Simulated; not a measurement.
# Y: candidate structures, part 2 of 2

Aim: relax 2 candidate structures of Y by the same steps and rank them by energy.

DFT r2SCAN, scalar-relativistic, plane waves, PAW. Earlier steps stand in the parts before.

### Step 6. Full relaxation (candidate B)

File input.yaml:

```yaml
crystal:
  lattice:
    - [0.0, 3.372304969, 3.372304969]
    - [3.372304969, 0.0, 3.372304969]
    - [3.372304969, 3.372304969, 0.0]
  atoms:
    - { symbol: "Y", position: [0.5, 0.5, 0.5] }
    - { symbol: "Y", position: [0.75, 0.75, 0.75] }
basis:
  ecutwfc: 500
kpoints:
  mp_grid: { grid: [14, 14, 14] }
hamiltonian:
  xc: r2scan
scf:
  occupations: { method: gaussian, width: 0.1 }
output:
  forces: true
  stress: true
  eigenvalues: true
relax:
  adjacent_minimum: "off"
  f_tol: 0.01
  max_steps: 80
  cell: { stress_tol: 0.05 }
```

The program printed:

```text
Warning: RAYON_NUM_THREADS=1 ignored (pool sized by the plan → 1); use --threads N
Engine: dft, x86_64-unknown-linux-gnu
Pseudopotentials: kind: paw
Pseudopotential: Y, paw, valence charge 11, recommended cutoff 500 eV (meta_gga), Y.paw
Functional definition: r2SCAN
  parameter k0 = 0.174
  parameter k1 = 0.065
  parameter a1 = 4.9479
  exchange = r2scan_x(k0 = k0, k1 = k1, a1 = a1)
  correlation = r2scan_c
Crystal: 2 atoms, lattice volume = 76.703 Å³
Basis set: ecut = 500 eV, 1917 PW (Γ), exchange–correlation on 144×144×144 points (64 copies of the dense FFT grid, shifted against one another)
Bands: 15, of which v1, the nominal top of the filled ones, is band 11 counted from 1 (10 counted from 0)
Symmetry: 48 space group operations
Space group: Fd-3m (ITA 227), of the structure as read, at distance tolerance 4.2e-5 Å
k-points: 104 of 2744
Non-local potential: Y, projectors of the file, l = 0: 3, l = 1: 2, l = 2: 2, l = 3: 1
PAW form: soft (Blöchl's): semilocal exchange-correlation on the pseudo side does not see the compensation charge
PAW frozen core: Y, regenerated for the run's functional (the file was generated under x = pbe(κ = 0.804, μ = 0.2195149727645171), c = pbe(β = 0.06672455060314922))
PAW one-centre angular grid: Y, 590 points (default); XC on 160 Gauss nodes
Initial density: superposition of atomic densities (neutral atoms: chi_scale 0, normalization atom), corrected by the library's trained network
Initial wavefunctions: pseudopotential atomic-orbital guess
Functional: x = r2scan, c = r2scan; τ floored in thin density (d = 2e-4 eV/Å³)
SCF iter   1: F=—  HF=-7715.049223 eV  |F-HF|=—  |Δ(HF+E_count)|=         —  Δρ=7.76e-3  dr2=6.17e-2  dr2_τ=7.31e-3  ethr=1.77e-3  ⟨swp⟩=4.0  Hψ=7336  notcnv=0
preconditioner: auto → Kerker (q_TF=auto, 2.216 Å⁻¹)  [metal: Δε(μ)=0.010 eV  Ē_g=2.082 eV  σ=0.100 eV  W_gap=0.06  n_scr=14 (ndim 8)  ℏωp=10.4 eV  f_vac=0.000  D(μ)=4.10/eV (n_scr^D=50)]
SCF iter   2: F=—  HF=-7715.154782 eV  |F-HF|=—  |Δ(HF+E_count)|=   1.06e-1  Δρ=5.67e-3  dr2=3.43e-2  dr2_τ=4.81e-4  ethr=2.80e-4  ⟨swp⟩=2.7  Hψ=3599  notcnv=0
SCF iter   3: F=—  HF=-7715.160928 eV  |F-HF|=—  |Δ(HF+E_count)|=   6.15e-3  Δρ=1.02e-3  dr2=2.04e-3  dr2_τ=2.32e-4  ethr=1.56e-4  ⟨swp⟩=2.9  Hψ=2693  notcnv=0
SCF iter   4: F=—  HF=-7715.161791 eV  |F-HF|=—  |Δ(HF+E_count)|=   8.63e-4  Δρ=4.34e-4  dr2=2.78e-4  dr2_τ=3.16e-6  ethr=9.28e-6  ⟨swp⟩=2.0  Hψ=1910  notcnv=0
SCF iter   5: F=—  HF=-7715.162169 eV  |F-HF|=—  |Δ(HF+E_count)|=   3.78e-4  Δρ=1.82e-4  dr2=2.43e-5  dr2_τ=1.32e-6  ethr=1.27e-6  ⟨swp⟩=2.1  Hψ=2000  notcnv=0
SCF iter   6: F=—  HF=-7715.162284 eV  |F-HF|=—  |Δ(HF+E_count)|=   1.15e-4  Δρ=5.52e-5  dr2=1.45e-6  dr2_τ=2.26e-7  ethr=1.11e-7  ⟨swp⟩=3.0  Hψ=2833  notcnv=0
SCF iter   7: F=—  HF=-7715.162294 eV  |F-HF|=—  |Δ(HF+E_count)|=   9.86e-6  Δρ=1.25e-5  dr2=1.02e-7  dr2_τ=2.29e-9  ethr=6.61e-9  ⟨swp⟩=3.1  Hψ=2838  notcnv=0
SCF iter   8: F=-7715.162295 eV  HF=-7715.162295 eV  |F-HF|=2.58e-8  |Δ(HF+E_count)|=   9.51e-7  Δρ=2.52e-6  dr2=4.03e-9  dr2_τ=1.31e-10  ethr=4.55e-10  ⟨swp⟩=6.6  Hψ=7239  notcnv=0
SCF 1 converged in 8 iterations: F = -7715.162295 eV  dr2 = 4.03e-9
relax step   1: F+E_penalty+E_count = -7715.16229470 eV  Δ(F+E_penalty+E_count) = +0.000e0 eV  max|allowed force component| = 2.313e-17 eV/Å  Δτ_max = 0.0000 Å  P = +0.678 GPa  Ω = 76.703 Å³  (8 SCF iters, dr2 threshold 1.00e-7 eV, accepted)
Crystal: 2 atoms, lattice volume = 78.641 Å³
Basis set: ecut = 500 eV, 1989 PW (Γ), exchange–correlation on 144×144×144 points (64 copies of the dense FFT grid, shifted against one another)
Initial density: handed on by an earlier stage of this run
Initial wavefunctions: those handed on with the density
iter 1 solved again at ethr=3.06e-6 eV; its pass at ethr=3.10e-3 eV (dr2=6.72e-4 eV) is discarded
SCF iter   1: F=—  HF=-7715.147703 eV  |F-HF|=—  |Δ(HF+E_count)|=         —  Δρ=1.10e-3  dr2=6.43e-4  dr2_τ=7.84e-3  ethr=3.06e-6  ⟨swp⟩=2.0  Hψ=10984  notcnv=0
preconditioner: auto → Kerker (q_TF=auto, 2.206 Å⁻¹)  [metal: Δε(μ)=0.019 eV  Ē_g=1.998 eV  σ=0.100 eV  W_gap=0.11  n_scr=14 (ndim 8)  ℏωp=10.3 eV  f_vac=0.000  D(μ)=3.84/eV (n_scr^D=26)]
SCF iter   2: F=—  HF=-7715.168809 eV  |F-HF|=—  |Δ(HF+E_count)|=   2.11e-2  Δρ=4.80e-4  dr2=1.59e-4  dr2_τ=2.18e-5  ethr=2.92e-6  ⟨swp⟩=2.0  Hψ=2725  notcnv=0
SCF iter   3: F=—  HF=-7715.168827 eV  |F-HF|=—  |Δ(HF+E_count)|=   1.81e-5  Δρ=2.00e-4  dr2=3.46e-5  dr2_τ=5.41e-6  ethr=7.21e-7  ⟨swp⟩=2.0  Hψ=1856  notcnv=0
SCF iter   4: F=—  HF=-7715.168842 eV  |F-HF|=—  |Δ(HF+E_count)|=   1.52e-5  Δρ=6.16e-5  dr2=3.00e-6  dr2_τ=1.79e-7  ethr=1.57e-7  ⟨swp⟩=3.0  Hψ=2786  notcnv=0
SCF iter   5: F=—  HF=-7715.168847 eV  |F-HF|=—  |Δ(HF+E_count)|=   4.36e-6  Δρ=1.42e-5  dr2=2.56e-7  dr2_τ=1.22e-8  ethr=1.36e-8  ⟨swp⟩=2.0  Hψ=2509  notcnv=0
SCF iter   6: F=-7715.168847 eV  HF=-7715.168847 eV  |F-HF|=1.55e-7  |Δ(HF+E_count)|=   7.55e-7  Δρ=7.71e-6  dr2=4.22e-8  dr2_τ=2.26e-9  ethr=9.09e-10  ⟨swp⟩=6.0  Hψ=7301  notcnv=0
SCF 2 converged in 6 iterations: F = -7715.168847 eV  dr2 = 4.22e-8
relax step   2: F+E_penalty+E_count = -7715.16884742 eV  Δ(F+E_penalty+E_count) = -6.553e-3 eV  max|allowed force component| = 8.327e-17 eV/Å  Δτ_max = 0.0000 Å  P = +0.459 GPa  Ω = 78.641 Å³  energy of the carried Pulay correction = -2.110e-4 eV  (6 SCF iters, dr2 threshold 2.00e-7 eV, accepted)
Crystal: 2 atoms, lattice volume = 83.033 Å³
Basis set: ecut = 500 eV, 2085 PW (Γ), exchange–correlation on 144×144×144 points (64 copies of the dense FFT grid, shifted against one another)
iter 1 solved again at ethr=1.24e-5 eV; its pass at ethr=3.10e-3 eV (dr2=2.73e-3 eV) is discarded
SCF iter   1: F=—  HF=-7715.076497 eV  |F-HF|=—  |Δ(HF+E_count)|=         —  Δρ=2.30e-3  dr2=2.80e-3  dr2_τ=3.72e-2  ethr=1.24e-5  ⟨swp⟩=1.0  Hψ=10418  notcnv=0
preconditioner: auto → Kerker (q_TF=auto, 2.187 Å⁻¹)  [metal: Δε(μ)=0.006 eV  Ē_g=1.878 eV  σ=0.100 eV  W_gap=0.03  n_scr=14 (ndim 8)  ℏωp=10.0 eV  f_vac=0.000  D(μ)=4.07/eV (n_scr^D=26)]
SCF iter   2: F=—  HF=-7715.175485 eV  |F-HF|=—  |Δ(HF+E_count)|=   9.90e-2  Δρ=9.47e-4  dr2=7.69e-4  dr2_τ=1.10e-4  ethr=1.24e-5  ⟨swp⟩=2.0  Hψ=3118  notcnv=0
SCF iter   3: F=—  HF=-7715.175533 eV  |F-HF|=—  |Δ(HF+E_count)|=   4.88e-5  Δρ=4.38e-4  dr2=1.96e-4  dr2_τ=2.44e-5  ethr=3.49e-6  ⟨swp⟩=2.0  Hψ=1836  notcnv=0
SCF iter   4: F=—  HF=-7715.175618 eV  |F-HF|=—  |Δ(HF+E_count)|=   8.48e-5  Δρ=1.31e-4  dr2=1.48e-5  dr2_τ=8.64e-7  ethr=8.91e-7  ⟨swp⟩=3.0  Hψ=2785  notcnv=0
SCF iter   5: F=—  HF=-7715.175643 eV  |F-HF|=—  |Δ(HF+E_count)|=   2.53e-5  Δρ=3.07e-5  dr2=1.32e-6  dr2_τ=5.24e-8  ethr=6.71e-8  ⟨swp⟩=2.1  Hψ=2549  notcnv=0
SCF iter   6: F=-7715.175649 eV  HF=-7715.175648 eV  |F-HF|=7.19e-7  |Δ(HF+E_count)|=   4.55e-6  Δρ=1.55e-5  dr2=1.77e-7  dr2_τ=1.59e-8  ethr=9.09e-10  ⟨swp⟩=7.7  Hψ=8191  notcnv=0
SCF 3 converged in 6 iterations: F = -7715.175649 eV  dr2 = 1.77e-7
relax step   3: F+E_penalty+E_count = -7715.17564870 eV  Δ(F+E_penalty+E_count) = -6.801e-3 eV  max|allowed force component| = 6.939e-17 eV/Å  Δτ_max = 0.0000 Å  P = -0.025 GPa  Ω = 83.033 Å³  energy of the carried Pulay correction = -6.701e-4 eV  (6 SCF iters, dr2 threshold 2.00e-7 eV, accepted)
Initial wavefunctions: pseudopotential atomic-orbital guess (no wavefunctions were taken with the density)
iter 1 solved again at ethr=9.85e-8 eV; its pass at ethr=3.10e-3 eV (dr2=2.17e-5 eV) is discarded
SCF iter   1: F=—  HF=-7715.176389 eV  |F-HF|=—  |Δ(HF+E_count)|=         —  Δρ=1.09e-4  dr2=1.16e-6  dr2_τ=8.40e-6  ethr=9.85e-8  ⟨swp⟩=3.8  Hψ=12421  notcnv=0
preconditioner: auto → Kerker (q_TF=auto, 2.187 Å⁻¹)  [metal: Δε(μ)=0.018 eV  Ē_g=1.897 eV  σ=0.100 eV  W_gap=0.10  n_scr=14 (ndim 8)  ℏωp=10.0 eV  f_vac=0.000  D(μ)=4.05/eV (n_scr^D=26)]
SCF iter   2: F=—  HF=-7715.176395 eV  |F-HF|=—  |Δ(HF+E_count)|=   6.59e-6  Δρ=5.79e-5  dr2=3.60e-7  dr2_τ=4.29e-7  ethr=5.26e-9  ⟨swp⟩=2.8  Hψ=2720  notcnv=0
SCF iter   3: F=—  HF=-7715.176398 eV  |F-HF|=—  |Δ(HF+E_count)|=   2.39e-6  Δρ=4.53e-6  dr2=3.21e-8  dr2_τ=7.82e-10  ethr=1.64e-9  ⟨swp⟩=3.0  Hψ=3000  notcnv=0
SCF iter   4: F=—  HF=-7715.176398 eV  |F-HF|=—  |Δ(HF+E_count)|=   1.25e-7  Δρ=2.80e-6  dr2=1.35e-8  dr2_τ=1.17e-10  ethr=1.46e-10  ⟨swp⟩=3.0  Hψ=2720  notcnv=0
SCF iter   5: F=—  HF=-7715.176398 eV  |F-HF|=—  |Δ(HF+E_count)|=   6.66e-8  Δρ=8.07e-7  dr2=4.99e-10  dr2_τ=2.53e-11  ethr=6.12e-11  ⟨swp⟩=4.0  Hψ=2955  notcnv=0
SCF iter   6: F=—  HF=-7715.176398 eV  |F-HF|=—  |Δ(HF+E_count)|=  9.67e-10  Δρ=2.22e-7  dr2=3.01e-11  dr2_τ=6.92e-12  ethr=2.27e-12  ⟨swp⟩=2.5  Hψ=3115  notcnv=0
SCF iter   7: F=-7715.176398 eV  HF=-7715.176398 eV  |F-HF|=1.73e-11  |Δ(HF+E_count)|=  1.27e-10  Δρ=9.89e-8  dr2=4.63e-12  dr2_τ=8.78e-13  ethr=1.00e-12  ⟨swp⟩=6.6  Hψ=6822  notcnv=0
SCF 4 converged in 7 iterations: F = -7715.176398 eV  dr2 = 4.63e-12
relax step   4: F+E_penalty+E_count = -7715.17639797 eV  Δ(F+E_penalty+E_count) = -7.493e-4 eV  max|allowed force component| = 7.864e-17 eV/Å  Δτ_max = 0.0000 Å  P = -0.022 GPa  Ω = 83.033 Å³  stress off target by 2.17e-2 GPa  SCF on the basis re-selected at this cell (its energy is not comparable with the rows above)  (7 SCF iters)
basis re-selected at this cell: Δ(F+E_penalty+E_count) = -7.493e-4 eV, ΔP = +0.003 GPa vs the last step (what re-selecting the basis moved, of the pressure what is left beyond the Pulay correction that the steps carried, after the strain that the cell walked since its last selection, with what the two solves' SCF thresholds leave and, on support functions, any second-order correction that the steps lacked; it is no measure of the basis error at this ecutwfc). This SCF's stress stands 2.17e-2 GPa from its target on what of the cell is left free (relax.cell.stress_tol is 5.00e-2 GPa) and its largest allowed force component is 7.86e-17 eV/Å (relax.f_tol is 1.00e-2 eV/Å): within both
SCF converged after 7 iterations
Free energy (F): -7715.176398 eV
Harris-Foulkes:  -7715.176398 eV  (|F-HF|=1.73e-11)
Internal energy: -7715.156160 eV  (E = F + TS)
E sigma→0 (E₀):  -7715.166279 eV
Entropy (-TS):   -0.020238 eV (-10.119 meV/atom)
Fermi energy:    6.620463 eV
--- Per-component energies (eV) ---
  E_band       = -328.600153
  E_kinetic    = 609.784240
  E_local      = -1585.007237  (includes V_loc(G=0)·N_el)
  E_nonlocal   = 102.264645
  E_hartree    = 530.210041
  E_xc         = -332.865155
  E_vxc        = -440.865580  (∫ρ·V_xc dr)
  E_paw        = -5683.948872  (= ΣΔE_a)
  E_vpaw       = -100.053934  (= ΣTr[D̂ρ^β])
  E_aug_tail   = 0.000006  (compensation charges beyond the density's cutoff)
  E_vtau       = 24.857578  (kinetic-family band-sum trace: ∫τ·v_τ [+ j·A + Jᵃ·Aᵃ] dr)
  E_ewald      = -1355.285922
  E_core_change = -0.307907  (= ΣΔE_core)
  E_smearing   = -0.020238  (= −TS)
  E_closure    = -0.000000  (closes the sum)
  Σ components = -7715.176398   (vs F -7715.176398, Δ=0.00e0)
--- Forces (eV/Å), atoms counted from 1 ---
  atom   1  Y     -0.00000000    -0.00000000    -0.00000000
  atom   2  Y      0.00000000     0.00000000     0.00000000
  max |Σ_I F_I| component: 4.16e-17 eV/Å
--- Stress (GPa, compression-positive) ---
       -0.021714       0.000000       0.000000
        0.000000      -0.021714       0.000000
        0.000000       0.000000      -0.021714
  P = ⅓ Tr σ = -0.0217 GPa (-0.217 kbar)
--- Band table (eV; the first three rows and the last of 104) ---
  k-point 0: bands = ["-38.2609", "-37.9176", "-17.8397", "-17.8397", "-17.8397", "-17.1600", "-17.1600", "-17.1600", "2.7302", "6.5030", "6.5030", "7.2554", "7.2554", "7.2554", "8.8641"]
  k-point 1: bands = ["-38.2577", "-37.9209", "-17.8443", "-17.8443", "-17.8399", "-17.1605", "-17.1552", "-17.1552", "2.7971", "6.4643", "6.4643", "7.2486", "7.3310", "7.3310", "8.7198"]
  k-point 2: bands = ["-38.2485", "-37.9305", "-17.8568", "-17.8568", "-17.8408", "-17.1616", "-17.1419", "-17.1419", "2.9941", "6.3940", "6.3940", "7.2362", "7.4909", "7.4909", "8.3342"]
  k-point 103: bands = ["-38.0910", "-38.0910", "-18.0097", "-18.0097", "-17.5054", "-17.5054", "-16.9860", "-16.9860", "5.4917", "5.4917", "6.7517", "6.7517", "7.6680", "7.6680", "8.1703"]
--- Relaxed structure (3 steps of the walk, 3 accepted, 1 SCFs on fresh bases) ---
  F+E_penalty+E_count = -7715.17639797 eV   max|allowed force component| = 7.864e-17 eV/Å   (the final SCF, on the basis selected at the relaxed cell)
  cell:  # Å, volume = 83.0330 Å³
    - [-5.095372032895589e-34, 3.4626368078224377, 3.4626368078224377]
    - [3.4626368078224377, 0.0, 3.4626368078224377]
    - [3.4626368078224377, 3.4626368078224377, -8.152595252632943e-34]
  atoms:
    - { symbol: Y, position: [0.5, 0.5, 0.5] }
    - { symbol: Y, position: [0.75, 0.75, 0.75] }
```

It took 35 s on 1 thread of an x86-64 CPU, shared host; peak memory 0.77 GiB.

The steps of the relaxation:

| step | energy from step 1 (eV/cell) | largest force component (eV/Å) | pressure (GPa) | volume (Å³) |
| --- | --- | --- | --- | --- |
| 1 | 0.0000 | 0.0000 | 0.68 | 76.70 |
| 2 | -0.0066 | 0.0000 | 0.46 | 78.64 |
| 3 | -0.0134 | 0.0000 | -0.03 | 83.03 |
| 4 | -0.0141 | 0.0000 | -0.02 | 83.03 |

Step 1 is the start. Step 4 repeats the geometry before it on a plane-wave basis chosen anew for that cell, so its energy need not be comparable with the rows above.

Lengths and angles in the start's conventional setting:

|  | before | after | change |
| --- | --- | --- | --- |
| a (Å) | 6.745 | 6.925 | +2.7 % |
| b (Å) | 6.745 | 6.925 | +2.7 % |
| c (Å) | 6.745 | 6.925 | +2.7 % |
| volume (Å³/atom) | 38.35 | 41.52 | +8.3 % |
| shortest distance (Å) | 2.921 | 2.999 | +2.7 % |
| space group (0.01 Å) | Fd-3m | Fd-3m | same |

Forces and stress were held to the start's 48 operations: a distortion of lower symmetry was not tested.

### Step 7. Second relaxation (candidate B)

Changes to input.yaml since step 6:

```diff
@@ -2,5 +2,5 @@
   lattice:
-    - [0.0, 3.372304969, 3.372304969]
-    - [3.372304969, 0.0, 3.372304969]
-    - [3.372304969, 3.372304969, 0.0]
+    - [0.0, 3.4626368078, 3.4626368078]
+    - [3.4626368078, 0.0, 3.4626368078]
+    - [3.4626368078, 3.4626368078, 0.0]
   atoms:
```

The program printed, shortened:

```text
Warning: RAYON_NUM_THREADS=1 ignored (pool sized by the plan → 1); use --threads N
[...]
Pseudopotentials: kind: paw
Pseudopotential: Y, paw, valence charge 11, recommended cutoff 500 eV (meta_gga), Y.paw
Functional definition: r2SCAN
[...]
Crystal: 2 atoms, lattice volume = 83.033 Å³
Basis set: ecut = 500 eV, 2085 PW (Γ), exchange–correlation on 144×144×144 points (64 copies of the dense FFT grid, shifted against one another)
Bands: 15, of which v1, the nominal top of the filled ones, is band 11 counted from 1 (10 counted from 0)
Symmetry: 48 space group operations
Space group: Fd-3m (ITA 227), of the structure as read, at distance tolerance 4.4e-5 Å
k-points: 104 of 2744
[...]
SCF iter   1: F=—  HF=-7715.078014 eV  |F-HF|=—  |Δ(HF+E_count)|=         —  Δρ=7.56e-3  dr2=7.57e-2  dr2_τ=5.01e-3  ethr=1.77e-3  ⟨swp⟩=4.0  Hψ=7151  notcnv=0
[...]
  atom   2  Y      0.00000000     0.00000000     0.00000000
[...]
--- Stress (GPa, compression-positive) ---
       -0.021718       0.000000      -0.000000
        0.000000      -0.021718       0.000000
        0.000000       0.000000      -0.021718
  P = ⅓ Tr σ = -0.0217 GPa (-0.217 kbar)
--- Band table (eV; the first three rows and the last of 104) ---
  k-point 0: bands = ["-38.2609", "-37.9176", "-17.8397", "-17.8397", "-17.8397", "-17.1600", "-17.1600", "-17.1600", "2.7302", "6.5030", "6.5030", "7.2554", "7.2554", "7.2554", "8.8641"]
[...]
--- Relaxed structure (1 steps of the walk, 1 accepted, 1 SCFs on fresh bases) ---
  F+E_penalty+E_count = -7715.17639797 eV   max|allowed force component| = 1.850e-17 eV/Å   (the final SCF, on the basis selected at the relaxed cell)
  cell:  # Å, volume = 83.0330 Å³
    - [0.0, 3.4626368078, 3.4626368078]
    - [3.4626368078, 0.0, 3.4626368078]
    - [3.4626368078, 3.4626368078, 0.0]
  atoms:
    - { symbol: Y, position: [0.5, 0.5, 0.5] }
    - { symbol: Y, position: [0.7500000000000001, 0.7500000000000001, 0.7500000000000001] }
```

It took 21 s on 1 thread of an x86-64 CPU, shared host; peak memory 0.76 GiB.

The steps of the relaxation:

| step | energy from step 1 (eV/cell) | largest force component (eV/Å) | pressure (GPa) | volume (Å³) |
| --- | --- | --- | --- | --- |
| 1 | 0.0000 | 0.0000 | -0.02 | 83.03 |
| 2 | 0.0000 | 0.0000 | -0.02 | 83.03 |

Step 1 is the start. Step 2 repeats the geometry before it on a plane-wave basis chosen anew for that cell, so its energy need not be comparable with the rows above.

Lengths and angles in the start's conventional setting:

|  | before | after | change |
| --- | --- | --- | --- |
| a (Å) | 6.925 | 6.925 | 0.0 % |
| b (Å) | 6.925 | 6.925 | 0.0 % |
| c (Å) | 6.925 | 6.925 | 0.0 % |
| volume (Å³/atom) | 41.52 | 41.52 | 0.0 % |
| shortest distance (Å) | 2.999 | 2.999 | 0.0 % |
| space group (0.01 Å) | Fd-3m | Fd-3m | same |

The run keeps the 48 symmetry operations of the start, so it could not have lowered the symmetry.

### Step 8. What came out

What follows sums up all 2 parts.

```
candidate                              start  space group at the end  atoms  volume (Å³/atom)  energy above the lowest (meV/atom)  gap on the mesh (eV)
        A  beta-tin type (I4_1/amd, No. 141)                I4_1/amd      2             32.78                                 0.0                  0.00
        B      diamond type (Fd-3m, No. 227)                   Fd-3m      2             41.52                              1696.3                  0.00
```

In words: A (I4_1/amd) is lowest, 1696 meV/atom under B. Other structures, not tried here, may lie lower.
